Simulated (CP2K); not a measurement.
**C2H4BN (SMILES CC1=NB1), run twice**

Aim: energy and gradient of C2H4BN at IPEA1-xTB.

The calculation is run with CP2K 2026.2.

**1. The molecule**

C2H4BN: 8 atoms, total charge 0, spin state singlet. SMILES: `CC1=NB1`. Geometry: relaxed at GFN2-xTB.

Bond lengths: C1–C2 1.465 Å, C2–N3 1.308 Å, C2–B4 1.460 Å, N3–B4 1.441 Å, C1–H5 1.091 Å, C1–H6 1.089 Å, C1–H7 1.090 Å, B4–H8 1.148 Å. Some angles: C1–C2–N3 134.5°, C1–C2–B4 163.1°, N3–C2–B4 62.5°, C2–N3–B4 63.9°, C2–B4–N3 53.6°, C2–C1–H5 108.6°, C2–C1–H6 111.5°, C2–C1–H7 109.8°, C2–B4–H8 160.2°, N3–B4–H8 146.2°.

**2. First attempt**

qs.inp reads:

```
&GLOBAL
    PROJECT qs
    RUN_TYPE ENERGY_FORCE
    PRINT_LEVEL MEDIUM
&END

&FORCE_EVAL
    METHOD QUICKSTEP
    &DFT
        &QS
            METHOD XTB
            EPS_DEFAULT 1.0E-10
            &XTB
                GFN_TYPE TBLITE
                &TBLITE
                    METHOD IPEA1
                &END
                CHECK_ATOMIC_CHARGES F
            &END
        &END
        &POISSON
            PERIODIC NONE
            POISSON_SOLVER ANALYTIC
        &END
        &SCF
            SCF_GUESS ATOMIC
            EPS_SCF 1.0E-07
            MAX_SCF 150
            ADDED_MOS 8
            &DIAGONALIZATION
                ALGORITHM STANDARD
            &END
            &MIXING
                METHOD DIRECT_P_MIXING
                ALPHA 0.4
            &END
        &END
        &PRINT
            &MOMENTS
                PERIODIC F
                REFERENCE COM
                MAX_MOMENT 1
            &END
            &MO ON
                ENERGIES T
                OCCUPATION_NUMBERS T
                NDIGITS 6
                &EACH
                    QS_SCF 0
                &END
                ADD_LAST NUMERIC
            &END
            &HIRSHFELD OFF
            &END
        &END
    &END
    &SUBSYS
        &CELL
            ABC [Ang] 14.5 16.6 13.9
            PERIODIC NONE
        &END
        &COORD
            C      0.259620     1.133310    -0.164480
            C     -0.148600    -0.250070     0.089950
            N     -1.188250    -0.809680     0.652940
            B     -0.181770    -1.708860     0.146840
            H      0.238850     1.310670    -1.240590
            H     -0.404490     1.842420     0.328030
            H      1.284700     1.284370     0.174600
            H      0.139940    -2.802150     0.012720
        &END
        &TOPOLOGY
            &CENTER_COORDINATES
            &END
        &END
    &END
    &PRINT
        &FORCES ON
        &END
    &END
&END
```

Run with:

```sh
$ OMP_NUM_THREADS=1 cp2k.psmp qs.inp > qs.out
```

Standard output:

```text
*******************************************************************************
 *   ___                                                                       *
 *  /   \                                                                      *
 * [ABORT]                                                                     *
 *  \___/                            Unknown unit: Ang                         *
 *    |                                                                        *
 *  O/|                                                                        *
 * /| |                                                                        *
 * / \                                                   common/cp_units.F:384 *
 *******************************************************************************

 ===== Routine Calling Stack =====

            6 val_create_parsing
            5 section_vals_parse
            4 section_vals_parse
            3 section_vals_parse
            2 section_vals_parse
            1 read_input

Program received signal SIGABRT: Process abort signal.

Backtrace for this error:
#0  0x500498fef957 in ???
#1  0x5004b98a4cac in __pthread_kill_implementation
#2  0x5004b984bfb7 in raise
#3  0x5004b9835d37 in abort
#4  0x5004996c2d83 in ???
#5  0x5004996c4297 in ???
#6  0x5004996c4497 in ???
#7  0x5004996f9b03 in ???
#8  0x5004998309a7 in ???
#9  0x500499831aab in ???
#10  0x50049983367b in ???
#11  0x5004998338f7 in ???
#12  0x5004998338f7 in ???
#13  0x5004998338f7 in ???
#14  0x500499109807 in ???
#15  0x500499974e8b in ???
#16  0x500499979d0b in ???
#17  0x500499090db3 in ???
#18  0x50049908ef13 in ???
#19  0x5004b9836573 in __libc_start_call_main
#20  0x5004b9836657 in __libc_start_main_impl
#21  0x50049908f06f in ???
#22  0xffffffffffffffff in ???
```

Wall time 0.34 s (1 thread of Arm Neoverse N1, shared host); peak memory 0.13 GiB.

**3. Reading the log**

The program refused the input.

The log says `\___/                            Unknown unit: Ang`. Cause: the input holds a word that the program doesn't know.

**4. Try two**

gas.inp reads:

```
&GLOBAL
  PROJECT gas
  RUN_TYPE ENERGY_FORCE
  PRINT_LEVEL MEDIUM
&END

&FORCE_EVAL
  METHOD QUICKSTEP
  &DFT
    &QS
      METHOD XTB
      EPS_DEFAULT 1.0E-10
      &XTB
        GFN_TYPE TBLITE
        &TBLITE
          METHOD IPEA1
        &END
        CHECK_ATOMIC_CHARGES F
      &END
    &END
    &POISSON
      PERIODIC NONE
      POISSON_SOLVER ANALYTIC
    &END
    &SCF
      SCF_GUESS ATOMIC
      EPS_SCF 1.0E-07
      MAX_SCF 150
      ADDED_MOS 8
      &DIAGONALIZATION
        ALGORITHM STANDARD
      &END
      &MIXING
        METHOD DIRECT_P_MIXING
        ALPHA 0.4
      &END
    &END
    &PRINT
      &MOMENTS
        PERIODIC F
        REFERENCE COM
        MAX_MOMENT 1
      &END
      &MO ON
        ENERGIES T
        OCCUPATION_NUMBERS T
        NDIGITS 6
        &EACH
          QS_SCF 0
        &END
        ADD_LAST NUMERIC
      &END
      &HIRSHFELD OFF
      &END
    &END
  &END
  &SUBSYS
    &CELL
      ABC 14.5 16.6 13.9
      PERIODIC NONE
    &END
    &COORD
      C      0.259620     1.133310    -0.164480
      C     -0.148600    -0.250070     0.089950
      N     -1.188250    -0.809680     0.652940
      B     -0.181770    -1.708860     0.146840
      H      0.238850     1.310670    -1.240590
      H     -0.404490     1.842420     0.328030
      H      1.284700     1.284370     0.174600
      H      0.139940    -2.802150     0.012720
    &END
    &TOPOLOGY
      &CENTER_COORDINATES
      &END
    &END
  &END
  &PRINT
    &FORCES ON
    &END
  &END
&END
```

Run with:

```sh
$ OMP_NUM_THREADS=1 cp2k.psmp -i gas.inp > gas.out 2>&1
```

Standard output:

```text
CP2K| version string:                                       CP2K version 2026.2
[...]
 GLOBAL| Method name                                                        CP2K
[...]
 GLOBAL| Run type                                                   ENERGY_FORCE
[...]
                             - Atoms:                                          8
[...]
                             - Spherical basis functions:                     28
[...]
 Number of electrons:                                                         20
[...]
  *** SCF run converged in    18 steps ***
[...]
  Fermi energy:                                                -0.30357510160911
[...]
 TB_DIPOLE| Moment [Debye]          1.48544024       1.60553259      -0.87504366
 TB_DIPOLE| Derivative [a.u.]       0.00000000       0.00000000       0.00000000
[...]
 ENERGY| Total FORCE_EVAL ( QS ) energy [hartree]            -12.390284675320775
 FORCES| Atomic forces [hartree/bohr]
 FORCES|   Atom     x               y               z               |f|
 FORCES|      1 -6.85399526E-03 -9.09586768E-04  3.70333093E-03   7.84342138E-03
 FORCES|      2  3.38279352E-02  3.67454324E-02 -1.86480483E-02   5.33132789E-02
 FORCES|      3 -7.55436576E-03 -2.18522578E-02  4.46122234E-03   2.35476563E-02
 FORCES|      4 -1.78473182E-02 -4.96055793E-03  9.60181959E-03   2.08645355E-02
 FORCES|      5 -2.92436692E-04 -5.75787915E-04 -1.24697226E-03   1.40427589E-03
 FORCES|      6 -1.44175512E-03  1.84318252E-03  1.33005692E-03   2.69165953E-03
 FORCES|      7  3.73582247E-04 -3.72636750E-04  5.30417951E-04   7.48174475E-04
 FORCES|      8 -2.11646422E-04 -9.91778772E-03  2.68172834E-04   9.92366989E-03
 FORCES| Sum    -5.94142791E-17 -1.33573708E-16  1.64093999E-16
 FORCES| Total atomic force                                       2.19769953E-16
[...]
```

Wall time 0.46 s (1 thread of Arm Neoverse N1, shared host); peak memory 0.14 GiB.

**5. Results**

Level: IPEA1-xTB.

| quantity | value |
| --- | --- |
| total energy | -12.39028 Eh |
| dipole moment (from atomic charges alone) | 2.36 D |
| HOMO energy | -11.93 eV |
| LUMO energy | -7.36 eV |
| HOMO–LUMO gap | 4.56 eV |
| largest force on an atom | 2.741 eV/Å |

What this shows: The largest force is 2.74 eV/Å: the shape isn't a stationary point for this species at this level.
